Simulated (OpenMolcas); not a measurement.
# Ni⁴⁺ with 5 ligands (fluoride): CASSCF levels and susceptibility

Which state of Ni⁴⁺ lies lowest among these ligands, how large is the field, and what χT follows?

Program: OpenMolcas 26.06. Level of theory: state-averaged CASSCF, spin-orbit coupling by RASSI with atomic mean-field integrals. These are calculated values, not measurements, unless marked.

1 further run of the same task is left out (set aside as unsound or not needed).

## (1) Starting point

| Property | Result |
| --- | --- |
| Species | Ni⁴⁺ (nickel, Z = 28, 24 electrons) |
| Basis | ANO-RCC-VDZP [5s4p2d1f], 104 functions with the ligands |
| Scalar Hamiltonian | DKH2, point nucleus |
| Inactive shells | 1s 2s 2p 3s 3p of the metal, and all ligand shells |
| Active space | 6 electrons in 5 orbitals (3d) |
| Some configurations of this space | 3d⁶ |
| Orbitals | optimised for each spin and parity, averaged over all roots |

Outer shells as boxes (Hund's rule):

3d6
```
3d [↑↓][↑ ][↑ ][↑ ][↑ ]
```

Ni⁴⁺ is taken with 5 ligands (fluoride) in trigonal bipyramid coordination (D3h) at 1.64 Å, the axial distance 1.525 Å. A charge of +0.2 e stands 3.2 Å behind each ligand. Ligand basis ANO-RCC-VDZP. The distances are assumed, not relaxed.

```xyz
6

Ni    0.0000    0.0000    0.0000
F     1.6400    0.0000    0.0000
F    -0.8200    1.4203    0.0000
F    -0.8200   -1.4203    0.0000
F     0.0000    0.0000    1.5252
F     0.0000    0.0000   -1.5252
```

Each step is its own input file, run in one work folder so that later steps find the files of earlier ones. Labels, J, g values, rates, χT and fits are worked out afterwards by a script from the matrices that RASSI stores.

## (2) Basis and integrals

a.inp

```
&GATEWAY
Coord
6

Ni 0.0 0.0 0.0
F 1.640000 0.000000 0.000000
F -0.820000 1.420282 0.000000
F -0.820000 -1.420282 0.000000
F 0.000000 0.000000 1.525200
F 0.000000 0.000000 -1.525200
Basis=Ni.ANO-RCC-VDZP,F.ANO-RCC-VDZP
Group=NoSym
NoMove
AngMom=0.0 0.0 0.0
AMFI
RICD
XField
5 Angstrom 0
4.840000 0.000000 0.000000 0.200000
-2.420000 4.191563 0.000000 0.200000
-2.420000 -4.191563 0.000000 0.200000
0.000000 0.000000 4.725200 0.200000
0.000000 0.000000 -4.725200 0.200000
&SEWARD
```

The run is started by

```console
$ OMP_NUM_THREADS=1 MOLCAS_MEM=2457 MOLCAS_PROJECT=a pymolcas a.inp > a.log
```

Output:

```text
Basis set label: NI.ANO-RCC...5S4P2D1F.

      Electronic valence basis set:
      ------------------
      Associated Effective Charge  28.000000 au
      Associated Actual Charge     28.000000 au
      Nuclear Model: Point charge

      Shell  nPrim  nBasis  Cartesian Spherical Contaminant
         s      21       5        X
         p      15       4        X
         d      10       2                 X
         f       6       1                 X
                  Relativistic Douglas-Kroll-Hess integrals:
                    - DKH order of Hamiltonian: 2
                    - DKH order of Properties : 0
                  Atomic mean-field integrals
```

## (3) Reference wave functions, quintets, 5 roots

a.inp

```
&RASSCF
FileOrb=start.orb
Symmetry=1
Spin=5
nActEl=6 0 0
Inactive=34
Ras2=5
CIRoot=5 5 1
SDav=5
CIMx=300
Iter=150 100
PrWF=0.3
OrbListing=Nothing
MaxOrb=0
LevShft=1.0
>>> COPY $Project.JobIph JOB001
```

start.orb holds start orbitals that the driver prepared beforehand, or those of the step before.

Output:

```text
Wave function specifications:
      -----------------------------

      Number of closed shell electrons          68
      Number of electrons in active shells       6
      Max number of holes in RAS1 space          0
      Max nr of electrons in RAS3 space          0
      Number of inactive orbitals               34
      Number of active orbitals                  5
      Number of secondary orbitals              65
      Spin quantum number                      2.0
      State symmetry                             1
Orbital specifications:
      -----------------------

      Symmetry species                           1
                                                 a
      Frozen orbitals                            0
      Inactive orbitals                         34
      Active orbitals                            5
      RAS1 orbitals                              0
      RAS2 orbitals                              5
      RAS3 orbitals                              0
      Secondary orbitals                        65
      Deleted orbitals                           0
      Number of basis functions                104
      Number of CSFs                             5
      Number of root(s) required                 5
      Iter CI   SX   CI       RASSCF       Energy    max ROT     max BLB   max BLB  Level Ln srch  Step   QN
          iter iter root      energy       change     param      element    value   shift minimum  type update
 Nr of preliminary CI iterations:   1
      Total energies have been shifted. Add                -2000.00 au
        1   1   10    0   -15.01786572    0.00E+00  -1.10E-01*  37  46 1  7.84E-01*  2.04   0.00    SX    NO
        2   1   10    0   -16.30373944   -1.29E+00* -9.92E-02   37  46 1  1.67E-01*  1.45   0.00    SX    NO
        3   1   10    0   -16.59558887   -2.92E-01* -6.14E-02    8  58 1  1.22E-01*  1.15   0.00    SX    NO
        4   1   10    0   -16.67338651   -7.78E-02*  3.37E-02    8  58 1  5.17E-02*  1.02   0.00    SX    NO
        5   1   10    0   -16.69882436   -2.54E-02*  3.56E-02   36  45 1 -2.39E-02*  0.97   2.39    LS   YES
        6   1   10    0   -16.71125109   -1.24E-02*  1.81E-02   36  45 1 -2.30E-02*  0.92   1.31    QN   YES
        7   1   10    0   -16.71451164   -3.26E-03*  1.51E-02    8  58 1 -1.60E-02*  0.91   1.54    QN   YES
        8   1    9    0   -16.71556372   -1.05E-03*  5.81E-03    8  58 1  4.57E-03*  0.90   1.23    QN   YES
        9   1    9    0   -16.71580068   -2.37E-04* -4.76E-03   36  45 1  3.90E-03*  0.91   1.24    QN   YES
       10   1    9    0   -16.71589911   -9.84E-05* -3.15E-03    8  58 1  1.94E-03*  0.91   1.55    QN   YES
       11   1    8    0   -16.71593906   -4.00E-05* -1.22E-03   12  41 1  7.12E-04*  0.91   1.30    QN   YES
       12   1    8    0   -16.71594676   -7.70E-06*  6.03E-04   12  41 1  3.82E-04*  0.91   1.45    QN   YES
       13   1    7    0   -16.71594897   -2.21E-06* -2.20E-04    8  58 1 -1.87E-04*  0.90   1.34    QN   YES
       14   1    6    0   -16.71594944   -4.72E-07* -1.64E-04   14  38 1 -6.63E-05   0.90   1.39    QN   YES
       15   1    6    0   -16.71594956   -1.12E-07*  8.66E-05   12  56 1  3.79E-05   0.90   1.40    QN   YES
       16   1    6    0   -16.71594958   -2.75E-08*  4.11E-05   12  56 1  2.35E-05   0.90   1.43    QN   YES
       17   1    5    0   -16.71594959   -7.37E-09   1.19E-05   12  56 1  7.08E-06   0.90   1.34    QN   YES
      Convergence after 17 iterations
       18   1    5    0   -16.71594959   -1.57E-09   1.19E-05   39  41 1 -3.60E-06   0.90   1.34    QN   YES
      Natural orbitals and occupation numbers for root  1
      sym 1:   1.000000   2.000000   1.000000   1.000000   1.000000
      Natural orbitals and occupation numbers for root  2
      sym 1:   1.000000   1.000000   1.000000   2.000000   1.000000
      Natural orbitals and occupation numbers for root  3
      sym 1:   2.000000   1.000000   1.000000   1.000000   1.000000
::    RASSCF root number  1 Total energy:  -2016.75607459
::    RASSCF root number  2 Total energy:  -2016.75607459
::    RASSCF root number  3 Total energy:  -2016.73023477
::    RASSCF root number  4 Total energy:  -2016.73023474
::    RASSCF root number  5 Total energy:  -2016.60712928
```

## (4) Reference wave functions, triplets, 45 roots

a.inp

```
&RASSCF
FileOrb=start.orb
Symmetry=1
Spin=3
nActEl=6 0 0
Inactive=34
Ras2=5
CIRoot=45 45 1
SDav=45
CIMx=300
Iter=150 100
PrWF=0.3
OrbListing=Nothing
MaxOrb=0
LevShft=1.0
>>> COPY $Project.JobIph JOB002
```

Output:

```text
Wave function specifications:
      -----------------------------

      Number of closed shell electrons          68
      Number of electrons in active shells       6
      Max number of holes in RAS1 space          0
      Max nr of electrons in RAS3 space          0
      Number of inactive orbitals               34
      Number of active orbitals                  5
      Number of secondary orbitals              65
      Spin quantum number                      1.0
      State symmetry                             1
Orbital specifications:
      -----------------------

      Symmetry species                           1
                                                 a
      Frozen orbitals                            0
      Inactive orbitals                         34
      Active orbitals                            5
      RAS1 orbitals                              0
      RAS2 orbitals                              5
      RAS3 orbitals                              0
      Secondary orbitals                        65
      Deleted orbitals                           0
      Number of basis functions                104
      Number of CSFs                            45
      Number of root(s) required                45
      Iter CI   SX   CI       RASSCF       Energy    max ROT     max BLB   max BLB  Level Ln srch  Step   QN
          iter iter root      energy       change     param      element    value   shift minimum  type update
 Nr of preliminary CI iterations:   1
      Total energies have been shifted. Add                -2000.00 au
        1   1   10    0   -16.57451408    0.00E+00  -1.54E-02   36  45 1 -1.76E-02*  0.95   0.00    SX    NO
        2   1   10    0   -16.57783608   -3.32E-03* -8.87E-03   39  48 1 -1.29E-02*  0.94   0.00    SX    NO
        3   1    9    0   -16.57917199   -1.34E-03* -6.73E-03   22  36 1 -6.51E-03*  0.93   0.00    SX    NO
        4   1    9    0   -16.57975683   -5.85E-04* -4.03E-03   39  48 1 -5.48E-03*  0.93   0.00    SX    NO
        5   1    9    0   -16.58002487   -2.68E-04* -5.87E-03   22  36 1 -3.08E-03*  0.92   2.50    LS   YES
        6   1    8    0   -16.58021571   -1.91E-04*  4.65E-03   12  59 1 -4.31E-03*  0.92   1.31    QN   YES
        7   1    8    0   -16.58025697   -4.13E-05* -1.51E-03   14  58 1  3.19E-03*  0.92   0.73    QN   YES
        8   1    7    0   -16.58027106   -1.41E-05*  1.18E-03   20  37 1  8.64E-04*  0.92   1.23    QN   YES
        9   1    7    0   -16.58027450   -3.44E-06*  1.08E-03   12  59 1 -3.77E-04*  0.92   1.91    LS   YES
       10   1    7    0   -16.58027562   -1.12E-06*  3.98E-04   14  58 1 -7.81E-04*  0.92   1.08    QN   YES
       11   1    7    0   -16.58027659   -9.64E-07*  2.84E-04   14  58 1 -2.58E-04*  0.92   1.71    LS   YES
       12   1    7    0   -16.58027676   -1.78E-07* -8.08E-05   36  45 1 -1.34E-04*  0.92   0.90    QN   YES
       13   1    6    0   -16.58027689   -1.29E-07* -1.14E-04   25  40 1 -8.03E-05   0.92   2.41    LS   YES
       14   1    6    0   -16.58027696   -7.13E-08*  1.21E-04   34  36 1 -3.12E-05   0.92   1.05    QN   YES
       15   1    5    0   -16.58027699   -2.35E-08*  6.84E-05   20  37 1 -2.72E-05   0.92   1.59    QN   YES
       16   1    5    0   -16.58027700   -8.07E-09   2.99E-05   20  37 1 -1.43E-05   0.92   1.32    QN   YES
      Convergence after 16 iterations
       17   1    5    0   -16.58027700   -1.81E-09   2.99E-05   25  56 1 -5.47E-06   0.92   1.32    QN   YES
      Natural orbitals and occupation numbers for root  1
      sym 1:   1.970049   1.970049   0.011129   1.024387   1.024387
      Natural orbitals and occupation numbers for root  2
      sym 1:   1.497826   1.497824   0.048807   1.477773   1.477771
      Natural orbitals and occupation numbers for root  3
      sym 1:   1.497588   1.497590   0.032539   1.486143   1.486140
::    RASSCF root number  1 Total energy:  -2016.80047192
::    RASSCF root number  2 Total energy:  -2016.76477597
::    RASSCF root number  3 Total energy:  -2016.76349941
::    RASSCF root number  4 Total energy:  -2016.74966487
::    RASSCF root number  5 Total energy:  -2016.74966487
::    RASSCF root number  6 Total energy:  -2016.66775168
::    RASSCF root number  7 Total energy:  -2016.66775168
::    RASSCF root number  8 Total energy:  -2016.65893486
::    RASSCF root number  9 Total energy:  -2016.65893485
::    RASSCF root number 10 Total energy:  -2016.65886853
::    RASSCF root number 11 Total energy:  -2016.65505766
::    RASSCF root number 12 Total energy:  -2016.65505763
::    RASSCF root number 13 Total energy:  -2016.64848714
::    RASSCF root number 14 Total energy:  -2016.64434237
::    RASSCF root number 15 Total energy:  -2016.63113988
::    RASSCF root number 16 Total energy:  -2016.63113988
::    RASSCF root number 17 Total energy:  -2016.63008753
::    RASSCF root number 18 Total energy:  -2016.63008750
::    RASSCF root number 19 Total energy:  -2016.62547198
::    RASSCF root number 20 Total energy:  -2016.62547198
::    RASSCF root number 21 Total energy:  -2016.62491412
::    RASSCF root number 22 Total energy:  -2016.62491412
::    RASSCF root number 23 Total energy:  -2016.60856031
::    RASSCF root number 24 Total energy:  -2016.60701791
::    RASSCF root number 25 Total energy:  -2016.60701789
::    RASSCF root number 26 Total energy:  -2016.60168503
::    RASSCF root number 27 Total energy:  -2016.54159805
::    RASSCF root number 28 Total energy:  -2016.54159804
::    RASSCF root number 29 Total energy:  -2016.51227900
::    RASSCF root number 30 Total energy:  -2016.51227900
```

## (5) Reference wave functions, singlets, 50 roots

a.inp

```
&RASSCF
FileOrb=start.orb
Symmetry=1
Spin=1
nActEl=6 0 0
Inactive=34
Ras2=5
CIRoot=50 50 1
SDav=50
CIMx=300
Iter=150 100
PrWF=0.3
OrbListing=Nothing
MaxOrb=0
LevShft=1.0
>>> COPY $Project.JobIph JOB003
```

The run is started by

```console
$ OMP_NUM_THREADS=1 MOLCAS_MEM=2457 MOLCAS_PROJECT=a pymolcas a.inp > a.log
```

Output:

```text
Wave function specifications:
      -----------------------------

      Number of closed shell electrons          68
      Number of electrons in active shells       6
      Max number of holes in RAS1 space          0
      Max nr of electrons in RAS3 space          0
      Number of inactive orbitals               34
      Number of active orbitals                  5
      Number of secondary orbitals              65
      Spin quantum number                      0.0
      State symmetry                             1
Orbital specifications:
      -----------------------

      Symmetry species                           1
                                                 a
      Frozen orbitals                            0
      Inactive orbitals                         34
      Active orbitals                            5
      RAS1 orbitals                              0
      RAS2 orbitals                              5
      RAS3 orbitals                              0
      Secondary orbitals                        65
      Deleted orbitals                           0
      Number of basis functions                104
      Number of CSFs                            50
      Number of root(s) required                50
      Iter CI   SX   CI       RASSCF       Energy    max ROT     max BLB   max BLB  Level Ln srch  Step   QN
          iter iter root      energy       change     param      element    value   shift minimum  type update
 Nr of preliminary CI iterations:   1
      Total energies have been shifted. Add                -2000.00 au
        1   1   10    0   -16.51524508    0.00E+00   7.56E-03   36  47 1  7.67E-03*  0.91   0.00    SX    NO
        2   1    9    0   -16.51602147   -7.76E-04*  3.95E-03   36  47 1  5.94E-03*  0.90   0.00    SX    NO
        3   1    9    0   -16.51632372   -3.02E-04* -3.34E-03   21  36 1  3.25E-03*  0.90   0.00    SX    NO
        4   1    9    0   -16.51645261   -1.29E-04*  1.73E-03   39  48 1 -2.32E-03*  0.89   0.00    SX    NO
        5   1    8    0   -16.51651018   -5.76E-05*  4.88E-03   21  36 1  1.57E-03*  0.90   2.23    QN   YES
        6   1    8    0   -16.51655778   -4.76E-05* -5.67E-04   14  58 1  1.16E-03*  0.89   0.89    QN   YES
        7   1    7    0   -16.51656036   -2.58E-06* -2.90E-04   36  47 1 -2.29E-04*  0.89   1.12    QN   YES
        8   1    7    0   -16.51656089   -5.32E-07* -2.35E-04   12  59 1 -1.61E-04*  0.89   1.81    LS   YES
        9   1    7    0   -16.51656110   -2.01E-07* -1.56E-04   13  57 1 -1.69E-04*  0.89   1.52    QN   YES
       10   1    6    0   -16.51656124   -1.41E-07* -7.81E-05   28  41 1 -5.10E-05   0.89   1.34    QN   YES
       11   1    6    0   -16.51656127   -3.31E-08* -6.58E-05   25  40 1 -2.91E-05   0.89   1.66    QN   YES
       12   1    5    0   -16.51656129   -1.68E-08*  3.07E-05   12  59 1  2.57E-05   0.89   1.41    QN   YES
       13   1    5    0   -16.51656129   -4.83E-09   1.35E-05   13  57 1  1.01E-05   0.89   1.36    QN   YES
      Convergence after 13 iterations
       14   1    5    0   -16.51656129   -1.16E-09   1.35E-05   27  42 1  6.64E-06   0.89   1.36    QN   YES
      Natural orbitals and occupation numbers for root  1
      sym 1:   1.000722   1.992415   0.011456   1.993388   1.002019
      Natural orbitals and occupation numbers for root  2
      sym 1:   1.001361   1.993388   0.011455   1.992415   1.001380
      Natural orbitals and occupation numbers for root  3
      sym 1:   1.045385   1.943370   0.022480   1.943370   1.045394
::    RASSCF root number  1 Total energy:  -2016.76281299
::    RASSCF root number  2 Total energy:  -2016.76281298
::    RASSCF root number  3 Total energy:  -2016.74688846
::    RASSCF root number  4 Total energy:  -2016.71133175
::    RASSCF root number  5 Total energy:  -2016.71133175
::    RASSCF root number  6 Total energy:  -2016.69780053
::    RASSCF root number  7 Total energy:  -2016.69661760
::    RASSCF root number  8 Total energy:  -2016.62638219
::    RASSCF root number  9 Total energy:  -2016.62638218
::    RASSCF root number 10 Total energy:  -2016.61989064
::    RASSCF root number 11 Total energy:  -2016.61989063
::    RASSCF root number 12 Total energy:  -2016.59949902
::    RASSCF root number 13 Total energy:  -2016.59949901
::    RASSCF root number 14 Total energy:  -2016.59536546
::    RASSCF root number 15 Total energy:  -2016.59406393
::    RASSCF root number 16 Total energy:  -2016.58732424
::    RASSCF root number 17 Total energy:  -2016.58614070
::    RASSCF root number 18 Total energy:  -2016.58614067
::    RASSCF root number 19 Total energy:  -2016.57028664
::    RASSCF root number 20 Total energy:  -2016.57028663
::    RASSCF root number 21 Total energy:  -2016.56878055
::    RASSCF root number 22 Total energy:  -2016.56878054
::    RASSCF root number 23 Total energy:  -2016.56767375
::    RASSCF root number 24 Total energy:  -2016.56767372
::    RASSCF root number 25 Total energy:  -2016.53397652
::    RASSCF root number 26 Total energy:  -2016.49812917
::    RASSCF root number 27 Total energy:  -2016.49812915
::    RASSCF root number 28 Total energy:  -2016.49136130
::    RASSCF root number 29 Total energy:  -2016.47565296
::    RASSCF root number 30 Total energy:  -2016.47496439
```

[end of part 1 of 2]

Run time: the OpenMolcas run behind this (6 atoms in its input) needed 43 s of wall time on one thread of Arm Neoverse V2. The host was shared with other jobs.
